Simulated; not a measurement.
**Hf: a trial structure relaxed**

Where does Hf go from the start given, alpha-boron type (R-3m, No. 166)?

Program: an electronic-structure code. Level of theory: DFT PBE, scalar-relativistic, plane waves, PAW. These are calculated values, not measurements.

**1. The starting structure**

It takes space group R-3m (No. 166, trigonal). Conventional cell: a = 7.275 Å, b = 7.275 Å, c = 18.611 Å, α = 90.00°, β = 90.00°, γ = 120.00°. Hf (site symmetry m) is surrounded by 6 Hf at 2.47 to 2.67 Å. Hf (site symmetry m) has 7 Hf at 2.64 to 2.98 Å as nearest neighbours.

Structure file:

```cif
data_structure
_symmetry_space_group_name_H-M 'R-3m:H'
_symmetry_Int_Tables_number 166
_cell_length_a 7.2752
_cell_length_b 7.2752
_cell_length_c 18.6106
_cell_angle_alpha 90.000
_cell_angle_beta 90.000
_cell_angle_gamma 120.000
_cell_volume 853.05
loop_
_atom_site_label
_atom_site_type_symbol
_atom_site_symmetry_multiplicity
_atom_site_Wyckoff_symbol
_atom_site_fract_x
_atom_site_fract_y
_atom_site_fract_z
_atom_site_occupancy
Hf1 Hf 18 h 0.78553 0.21447 0.22466 1
Hf2 Hf 18 h 0.19686 0.80314 0.02432 1
```

**2. A first look at the start**

The input, input.yaml:

```yaml
crystal:
  lattice:
    - [3.6375813504, 2.1001585719, 6.2035390991]
    - [-3.6375813504, 2.1001585719, 6.2035390991]
    - [0.0, -4.2003171436, 6.2035390991]
  atoms:
    - { symbol: Hf, position: [0.01019, 0.65361, 0.01019] }
    - { symbol: Hf, position: [0.01019, 0.01019, 0.65361] }
    - { symbol: Hf, position: [0.65361, 0.01019, 0.01019] }
    - { symbol: Hf, position: [0.98981, 0.34639, 0.98981] }
    - { symbol: Hf, position: [0.34639, 0.98981, 0.98981] }
    - { symbol: Hf, position: [0.98981, 0.98981, 0.34639] }
    - { symbol: Hf, position: [0.22118, 0.6306, 0.22118] }
    - { symbol: Hf, position: [0.22118, 0.22118, 0.6306] }
    - { symbol: Hf, position: [0.6306, 0.22118, 0.22118] }
    - { symbol: Hf, position: [0.77882, 0.3694, 0.77882] }
    - { symbol: Hf, position: [0.3694, 0.77882, 0.77882] }
    - { symbol: Hf, position: [0.77882, 0.77882, 0.3694] }
basis:
  ecutwfc: 420
kpoints:
  mp_grid: { grid: [3, 3, 3] }
hamiltonian:
  xc: pbe
scf:
  occupations: { method: gaussian, width: 0.1 }
  lower_state_search: "off"
output:
  forces: true
  stress: true
  eigenvalues: true
```

Standard output, cut to the lines that bear on the results:

```text
[...]
SCF converged after 9 iterations
Free energy (F): -188629.649516 eV
[...]
E sigma→0 (E₀):  -188629.610062 eV
Entropy (-TS):   -0.078907 eV (-6.576 meV/atom)
Fermi energy:    17.680904 eV
[...]
--- Forces (eV/Å), atoms counted from 1 ---
  atom   1  Hf     2.44626785    -1.41235340    -0.95501062
  atom   2  Hf     0.00000000     2.82470681    -0.95501062
  atom   3  Hf    -2.44626785    -1.41235340    -0.95501062
  atom   4  Hf    -2.44626785     1.41235340     0.95501062
  atom   5  Hf     2.44626785     1.41235340     0.95501062
  atom   6  Hf    -0.00000000    -2.82470681     0.95501062
  atom   7  Hf     3.37890968    -1.95081441     1.32459280
  atom   8  Hf    -0.00000000     3.90162882     1.32459280
[...]
--- Stress (GPa, compression-positive) ---
       26.586971       0.000000       0.000000
        0.000000      26.586971       0.000000
        0.000000       0.000000      35.777359
  P = ⅓ Tr σ = 29.6504 GPa (296.504 kbar)
--- Band table (eV; the first three rows and the last of 6) ---
[...]
```

It took 8.9 s on 4 threads of an x86-64 CPU, shared host; peak memory 1.4 GiB.

The probe gives pressure 29.7 GPa, largest force 4.12 eV/Å, gap on this mesh none (metal). With stress or forces this large, a rough relaxation on a coarse mesh goes ahead of the careful one.

**3. A loose first relaxation**

Edit input.yaml of step 2 so:

```diff
@@ -31 +31,6 @@
   eigenvalues: true
+relax:
+  adjacent_minimum: "off"
+  f_tol: 0.04
+  max_steps: 70
+  cell: { stress_tol: 0.4 }
```

Standard output:

```text
Warning: RAYON_NUM_THREADS=4 ignored (pool sized by the plan → 4); use --threads N
Engine: dft, x86_64-unknown-linux-gnu
Pseudopotentials: kind: paw
Pseudopotential: Hf, paw, valence charge 26, recommended cutoff 420 eV (normal), Hf.paw
Functional definition: PBE
  parameter kappa = 0.804
  parameter beta = 0.06672455060314922
  exchange = pbe_x(kappa = kappa, mu = beta*pi^2/3)
  correlation = pbe_c(beta = beta)
Crystal: 12 atoms, lattice volume = 284.352 Å³
Basis set: ecut = 420 eV, 5577 PW (Γ), exchange–correlation on 108×108×108 points (8 copies of the dense FFT grid, shifted against one another)
Bands: 188, of which v1, the nominal top of the filled ones, is band 156 counted from 1 (155 counted from 0)
Symmetry: 12 space group operations
Space group: R-3m (ITA 166), of the structure as read, at distance tolerance 6.6e-5 Å
k-points: 6 of 27
Non-local potential: Hf, projectors of the file, l = 0: 3, l = 1: 2, l = 2: 2, l = 3: 3
PAW form: soft (Blöchl's): semilocal exchange-correlation on the pseudo side does not see the compensation charge
PAW one-centre angular grid: Hf, 590 points (default); XC on 64 Gauss nodes
Initial density: superposition of atomic densities (neutral atoms: chi_scale 0, normalization atom), corrected by the library's trained network
Initial wavefunctions: pseudopotential atomic-orbital guess
Functional: x = pbe(κ = 0.804, μ = 0.2195149727645171), c = pbe(β = 0.06672455060314922)
SCF iter   1: F=—  HF=-188629.841781 eV  |F-HF|=—  |Δ(HF+E_count)|=         —  Δρ=1.03e-2  dr2=1.11e0  ethr=1.77e-3  ⟨swp⟩=6.2  Hψ=3436  notcnv=0  defer=29
preconditioner: auto → LDOS  [metal: Δε(μ)=0.028 eV  Ē_g=16.803 eV  σ=0.100 eV  W_gap=0.16  n_scr=112 (ndim 8)  ℏωp=37.4 eV  f_vac=0.106  D(μ)=15.67/eV (n_scr^D=156)  β→1.0]
SCF iter   2: F=—  HF=-188629.694958 eV  |F-HF|=—  |Δ(HF+E_count)|=   1.47e-1  Δρ=6.55e-3  dr2=3.30e-1  ethr=3.55e-4  ⟨swp⟩=2.2  Hψ=1498  notcnv=0  defer=137
SCF iter   3: F=—  HF=-188629.659883 eV  |F-HF|=—  |Δ(HF+E_count)|=   3.51e-2  Δρ=2.64e-3  dr2=5.80e-2  ethr=1.06e-4  ⟨swp⟩=2.0  Hψ=1905  notcnv=0  defer=137
SCF iter   4: F=—  HF=-188629.649929 eV  |F-HF|=—  |Δ(HF+E_count)|=   9.95e-3  Δρ=7.82e-4  dr2=4.75e-3  ethr=1.86e-5  ⟨swp⟩=2.0  Hψ=1776  notcnv=0  defer=137
SCF iter   5: F=—  HF=-188629.649789 eV  |F-HF|=—  |Δ(HF+E_count)|=   1.39e-4  Δρ=2.49e-4  dr2=1.81e-4  ethr=1.52e-6  ⟨swp⟩=2.7  Hψ=1791  notcnv=0  defer=137
SCF iter   6: F=—  HF=-188629.649779 eV  |F-HF|=—  |Δ(HF+E_count)|=   1.01e-5  Δρ=8.13e-5  dr2=1.46e-5  ethr=5.80e-8  ⟨swp⟩=3.8  Hψ=1988  notcnv=0  defer=137
SCF iter   7: F=—  HF=-188629.649517 eV  |F-HF|=—  |Δ(HF+E_count)|=   2.63e-4  Δρ=4.03e-5  dr2=7.89e-6  ethr=4.68e-9  ⟨swp⟩=4.0  Hψ=2138  notcnv=0  defer=137
SCF iter   8: F=—  HF=-188629.649516 eV  |F-HF|=—  |Δ(HF+E_count)|=   1.04e-6  Δρ=1.14e-5  dr2=3.10e-7  ethr=2.53e-9  ⟨swp⟩=2.0  Hψ=1852  notcnv=0  defer=137
SCF iter   9: F=-188629.649516 eV  HF=-188629.649516 eV  |F-HF|=7.07e-9  |Δ(HF+E_count)|=   1.65e-7  Δρ=3.13e-6  dr2=2.82e-8  ethr=3.21e-11  ⟨swp⟩=17.2  Hψ=7067  notcnv=0
SCF 1 converged in 9 iterations: F = -188629.649516 eV  dr2 = 2.82e-8
relax step   1: F+E_penalty+E_count = -188629.64951570 eV  Δ(F+E_penalty+E_count) = +0.000e0 eV  max|allowed force component| = 3.902e0 eV/Å  Δτ_max = 0.0000 Å  P = +29.650 GPa  Ω = 284.352 Å³  (9 SCF iters, dr2 threshold 1.00e-7 eV, accepted)
[... from here on, the SCF cycles and remarks between the steps are left out ...]
relax step   2: F+E_penalty+E_count = -188636.30195567 eV  Δ(F+E_penalty+E_count) = -6.652e0 eV  max|allowed force component| = 1.270e0 eV/Å  Δτ_max = 0.1159 Å  P = +11.770 GPa  Ω = 317.207 Å³  energy of the carried Pulay correction = -1.532e-2 eV  (9 SCF iters, dr2 threshold 1.20e-6 eV, accepted)
relax step   3: F+E_penalty+E_count = -188638.60079452 eV  Δ(F+E_penalty+E_count) = -2.299e0 eV  max|allowed force component| = 1.096e0 eV/Å  Δτ_max = 0.0920 Å  P = +5.421 GPa  Ω = 336.469 Å³  energy of the carried Pulay correction = -2.355e-2 eV  (10 SCF iters, dr2 threshold 1.20e-6 eV, accepted)
relax step   4: F+E_penalty+E_count = -188640.06463262 eV  Δ(F+E_penalty+E_count) = -1.464e0 eV  max|allowed force component| = 6.427e-1 eV/Å  Δτ_max = 0.1409 Å  P = +3.640 GPa  Ω = 336.881 Å³  energy of the carried Pulay correction = -2.372e-2 eV  (9 SCF iters, dr2 threshold 1.20e-6 eV, accepted)
relax step   5: F+E_penalty+E_count = -188640.84020773 eV  Δ(F+E_penalty+E_count) = -7.756e-1 eV  max|allowed force component| = 2.287e-1 eV/Å  Δτ_max = 0.1338 Å  P = +1.198 GPa  Ω = 341.652 Å³  energy of the carried Pulay correction = -2.568e-2 eV  (9 SCF iters, dr2 threshold 1.20e-6 eV, accepted)
relax step   6: F+E_penalty+E_count = -188641.07988852 eV  Δ(F+E_penalty+E_count) = -2.397e-1 eV  max|allowed force component| = 2.443e-1 eV/Å  Δτ_max = 0.2000 Å  P = +0.008 GPa  Ω = 337.557 Å³  energy of the carried Pulay correction = -2.400e-2 eV  (8 SCF iters, dr2 threshold 1.20e-6 eV, accepted)
relax step   7: F+E_penalty+E_count = -188641.40822570 eV  Δ(F+E_penalty+E_count) = -3.283e-1 eV  max|allowed force component| = 2.304e-1 eV/Å  Δτ_max = 0.1985 Å  P = +0.380 GPa  Ω = 333.696 Å³  energy of the carried Pulay correction = -2.240e-2 eV  (8 SCF iters, dr2 threshold 1.20e-6 eV, accepted)
relax step   8: F+E_penalty+E_count = -188641.44918048 eV  Δ(F+E_penalty+E_count) = -4.095e-2 eV  max|allowed force component| = 7.106e-1 eV/Å  Δτ_max = 0.1965 Å  P = +1.806 GPa  Ω = 333.913 Å³  energy of the carried Pulay correction = -2.249e-2 eV  (8 SCF iters, dr2 threshold 1.20e-6 eV, accepted)
relax step   9: F+E_penalty+E_count = -188641.74611286 eV  Δ(F+E_penalty+E_count) = -2.969e-1 eV  max|allowed force component| = 3.149e-1 eV/Å  Δτ_max = 0.0430 Å  P = -0.703 GPa  Ω = 345.290 Å³  energy of the carried Pulay correction = -2.715e-2 eV  (8 SCF iters, dr2 threshold 1.20e-6 eV, accepted)
relax step  10: F+E_penalty+E_count = -188641.80535317 eV  Δ(F+E_penalty+E_count) = -5.924e-2 eV  max|allowed force component| = 4.919e-2 eV/Å  Δτ_max = 0.0177 Å  P = +0.026 GPa  Ω = 342.216 Å³  energy of the carried Pulay correction = -2.591e-2 eV  (7 SCF iters, dr2 threshold 1.20e-6 eV, accepted)
relax step  11: F+E_penalty+E_count = -188641.80627090 eV  Δ(F+E_penalty+E_count) = -9.177e-4 eV  max|allowed force component| = 4.741e-3 eV/Å  Δτ_max = 0.0035 Å  P = +0.000 GPa  Ω = 342.418 Å³  energy of the carried Pulay correction = -2.599e-2 eV  (6 SCF iters, dr2 threshold 1.51e-7 eV, accepted)
relax step  12: F+E_penalty+E_count = -188641.87018746 eV  Δ(F+E_penalty+E_count) = -6.392e-2 eV  max|allowed force component| = 3.947e-3 eV/Å  Δτ_max = 0.0000 Å  P = +0.282 GPa  Ω = 342.418 Å³  stress off target by 7.55e-1 GPa  SCF on the basis re-selected at this cell (its energy is not comparable with the rows above)  (6 SCF iters)
relax step  13: F+E_penalty+E_count = -188641.87861164 eV  Δ(F+E_penalty+E_count) = -8.424e-3 eV  max|allowed force component| = 1.509e-2 eV/Å  Δτ_max = 0.0094 Å  P = +0.054 GPa  Ω = 343.721 Å³  energy of the carried Pulay correction = -2.325e-4 eV  (6 SCF iters, dr2 threshold 1.20e-6 eV, accepted)
relax step  14: F+E_penalty+E_count = -188641.87886492 eV  Δ(F+E_penalty+E_count) = -2.533e-4 eV  max|allowed force component| = 1.519e-2 eV/Å  Δτ_max = 0.0000 Å  P = +0.053 GPa  Ω = 343.721 Å³  stress off target by 1.94e-1 GPa  SCF on the basis re-selected at this cell (its energy is not comparable with the rows above)  (4 SCF iters)
basis re-selected at this cell: Δ(F+E_penalty+E_count) = -2.533e-4 eV, ΔP = -0.001 GPa vs the last step (what re-selecting the basis moved, of the pressure what is left beyond the Pulay correction that the steps carried, after the strain that the cell walked since its last selection, with what the two solves' SCF thresholds leave and, on support functions, any second-order correction that the steps lacked; it is no measure of the basis error at this ecutwfc). This SCF's stress stands 1.94e-1 GPa from its target on what of the cell is left free (relax.cell.stress_tol is 4.00e-1 GPa) and its largest allowed force component is 1.52e-2 eV/Å (relax.f_tol is 4.00e-2 eV/Å): within both
SCF converged after 4 iterations
Free energy (F): -188641.878865 eV
Harris-Foulkes:  -188641.878865 eV  (|F-HF|=2.39e-9)
Internal energy: -188641.789503 eV  (E = F + TS)
E sigma→0 (E₀):  -188641.834184 eV
Entropy (-TS):   -0.089362 eV (-7.447 meV/atom)
Fermi energy:    14.499146 eV
--- Per-component energies (eV) ---
  E_band       = -1211.622396
  E_kinetic    = 5103.575260
  E_local      = -78411.530984  (includes V_loc(G=0)·N_el)
  E_nonlocal   = -14929.790706
  E_hartree    = 36583.907901
  E_xc         = -3597.862672
  E_vxc        = -3188.819881  (∫ρ·V_xc dr)
  E_paw        = -83138.943692  (= ΣΔE_a)
  E_vpaw       = 17047.129745  (= ΣTr[D̂ρ^β])
  E_aug_tail   = -0.000016  (compensation charges beyond the density's cutoff)
  E_ewald      = -50251.144595
  E_smearing   = -0.089362  (= −TS)
  E_closure    = 0.000000  (closes the sum)
  Σ components = -188641.878865   (vs F -188641.878865, Δ=0.00e0)
--- Forces (eV/Å), atoms counted from 1 ---
  atom   1  Hf    -0.00341808     0.00197343     0.01518719
  atom   2  Hf    -0.00000000    -0.00394686     0.01518719
  atom   3  Hf     0.00341808     0.00197343     0.01518719
  atom   4  Hf     0.00341808    -0.00197343    -0.01518719
  atom   5  Hf    -0.00341808    -0.00197343    -0.01518719
  atom   6  Hf     0.00000000     0.00394686    -0.01518719
  atom   7  Hf     0.00490565    -0.00283228    -0.00163022
  atom   8  Hf     0.00000000     0.00566455    -0.00163022
  atom   9  Hf    -0.00490565    -0.00283228    -0.00163022
  atom  10  Hf    -0.00490565     0.00283228     0.00163022
  atom  11  Hf     0.00490565     0.00283228     0.00163022
  atom  12  Hf    -0.00000000    -0.00566455     0.00163022
  max |Σ_I F_I| component: 6.94e-18 eV/Å
--- Stress (GPa, compression-positive) ---
       -0.017103      -0.000000       0.000000
       -0.000000      -0.017103       0.000000
        0.000000       0.000000       0.193545
  P = ⅓ Tr σ = 0.0531 GPa (0.531 kbar)
--- Band table (eV; the first three rows and the last of 6) ---
  k-point 0: bands = ["-47.4405", "-47.4122", "-47.4038", "-47.4038", "-47.3827", "-47.3827", "-47.2212", "-47.1743", "-47.1642", "-47.1642", "-47.1411", "-47.1411", "-16.4487", "-16.4420", "-16.4420", "-16.4391", "-16.4163", "-16.3419", "-16.3419", "-16.2814", "-16.2814", "-16.2275", "-16.2212", "-16.2125", "-16.2125", "-16.1042", "-16.0971", "-16.0971", "-16.0497", "-15.9859", "-15.9538", "-15.9033", "-15.9033", "-15.7870", "-15.7870", "-15.7680", "-15.7680", "-15.7659", "-15.7208", "-15.7208", "-15.6683", "-15.6683", "-15.6404", "-15.5808", "-15.5808", "-15.4871", "-15.4871", "-15.4379", "2.5671", "2.5723", "2.5724", "2.5724", "2.5727", "2.5727", "2.5843", "2.5843", "2.5844", "2.5866", "2.5872", "2.5872", "2.5963", "2.5997", "2.5997", "2.6003", "2.6003", "2.6017", "2.6055", "2.6078", "2.6088", "2.6088", "2.6118", "2.6118", "2.6164", "2.6164", "2.6174", "2.6174", "2.6200", "2.6243", "2.6250", "2.6257", "2.6276", "2.6276", "2.6322", "2.6322", "2.6352", "2.6382", "2.6476", "2.6476", "2.6496", "2.6496", "2.8041", "2.8108", "2.8108", "2.8121", "2.8138", "2.8152", "2.8152", "2.8200", "2.8215", "2.8215", "2.8250", "2.8254", "2.8254", "2.8289", "2.8333", "2.8333", "2.8338", "2.8338", "2.8382", "2.8384", "2.8403", "2.8473", "2.8473", "2.8488", "2.8488", "2.8593", "2.8593", "2.8605", "2.8605", "2.8624", "2.8633", "2.8688", "2.8688", "2.8689", "2.8689", "2.8730", "2.8805", "2.8805", "2.8827", "2.8921", "2.8921", "2.9112", "8.3475", "11.3256", "11.8162", "11.9200", "12.0020", "12.0020", "12.0396", "12.3946", "12.3946", "12.4696", "12.4696", "12.8020", "12.8020", "12.9570", "13.1818", "13.3529", "13.3529", "13.4603", "14.0251", "14.1974", "14.1974", "14.3611", "14.3655", "14.3655", "14.5005", "14.5880", "14.5880", "14.8114", "15.0698", "15.0698", "15.1660", "15.1663", "15.6286", "16.2065", "16.2065", "16.3356", "16.3431", "16.3431", "16.7799", "16.8801", "16.8801", "17.2709", "17.5244", "17.5244", "17.6185", "17.6185", "17.7436", "17.7436", "17.8129", "17.9483", "17.9489", "17.9489", "18.1985", "18.1985", "18.7941", "18.9228"]
[... 3 lines left out ...]
--- Relaxed structure (12 steps of the walk, 12 accepted, 2 SCFs on fresh bases) ---
  F+E_penalty+E_count = -188641.87886492 eV   max|allowed force component| = 1.519e-2 eV/Å   (the final SCF, on the basis selected at the relaxed cell)
  cell:  # Å, volume = 343.7206 Å³
    - [3.666554755325112, 2.1168863750251146, 7.380717471682967]
    - [-3.666554755325112, 2.1168863750251146, 7.380717471682967]
    - [-7.721714998568286e-34, -4.233772749931252, 7.38071747171709]
  atoms:
    - { symbol: Hf, position: [0.09539877655844906, 0.5033348660708039, 0.09539877655844908] }
    - { symbol: Hf, position: [0.09539877655844911, 0.09539877655844911, 0.5033348660708039] }
    - { symbol: Hf, position: [0.5033348660708039, 0.09539877655844911, 0.09539877655844908] }
    - { symbol: Hf, position: [0.9046012234415508, 0.4966651339291959, 0.9046012234415508] }
    - { symbol: Hf, position: [0.4966651339291959, 0.9046012234415508, 0.9046012234415508] }
    - { symbol: Hf, position: [0.904601223441551, 0.904601223441551, 0.49666513392919603] }
    - { symbol: Hf, position: [0.23441717306532642, 0.629418429751496, 0.23441717306532647] }
    - { symbol: Hf, position: [0.2344171730653265, 0.2344171730653265, 0.629418429751496] }
    - { symbol: Hf, position: [0.629418429751496, 0.23441717306532642, 0.23441717306532647] }
    - { symbol: Hf, position: [0.7655828269346736, 0.37058157024850424, 0.7655828269346736] }
    - { symbol: Hf, position: [0.37058157024850424, 0.7655828269346736, 0.7655828269346736] }
    - { symbol: Hf, position: [0.7655828269346734, 0.7655828269346734, 0.37058157024850413] }
```

Run time: 1.9 min. Hardware: 4 threads of an x86-64 CPU, shared host; peak memory 1.6 GiB.

Relaxation path:

| step | energy from step 1 (eV/cell) | largest force component (eV/Å) | pressure (GPa) | volume (Å³) |
| --- | --- | --- | --- | --- |
| 1 | 0.0000 | 3.9016 | 29.65 | 284.35 |
| 2 | -6.6524 | 1.2695 | 11.77 | 317.21 |
| 3 | -8.9513 | 1.0962 | 5.42 | 336.47 |
| 4 | -10.4151 | 0.6427 | 3.64 | 336.88 |
| 5 | -11.1907 | 0.2287 | 1.20 | 341.65 |
| 6 | -11.4304 | 0.2443 | 0.01 | 337.56 |
| 7 | -11.7587 | 0.2304 | 0.38 | 333.70 |
| 8 | -11.7997 | 0.7106 | 1.81 | 333.91 |
| 9 | -12.0966 | 0.3149 | -0.70 | 345.29 |
| 10 | -12.1558 | 0.0492 | 0.03 | 342.22 |
| 11 | -12.1568 | 0.0047 | 0.00 | 342.42 |
| 12 | -12.2207 | 0.0039 | 0.28 | 342.42 |
| 13 | -12.2291 | 0.0151 | 0.05 | 343.72 |
| 14 | -12.2293 | 0.0152 | 0.05 | 343.72 |

Step 1 is the start. Steps 12, 14 each repeat the geometry before them on a plane-wave basis chosen anew, so the energy can jump there without any move.

Lengths and angles in the start's conventional setting:

|  | before | after | change |
| --- | --- | --- | --- |
| a (Å) | 7.275 | 7.333 | +0.8 % |
| b (Å) | 7.275 | 7.333 | +0.8 % |
| c (Å) | 18.611 | 22.142 | +19.0 % |
| volume (Å³/atom) | 23.70 | 28.64 | +20.9 % |
| shortest distance (Å) | 2.472 | 2.897 | +17.2 % |
| space group (0.01 Å) | R-3m | R-3m | same |

Forces and stress were held to the start's 12 operations: a distortion of lower symmetry was not tested.

(Continued in part 2 of 2.)
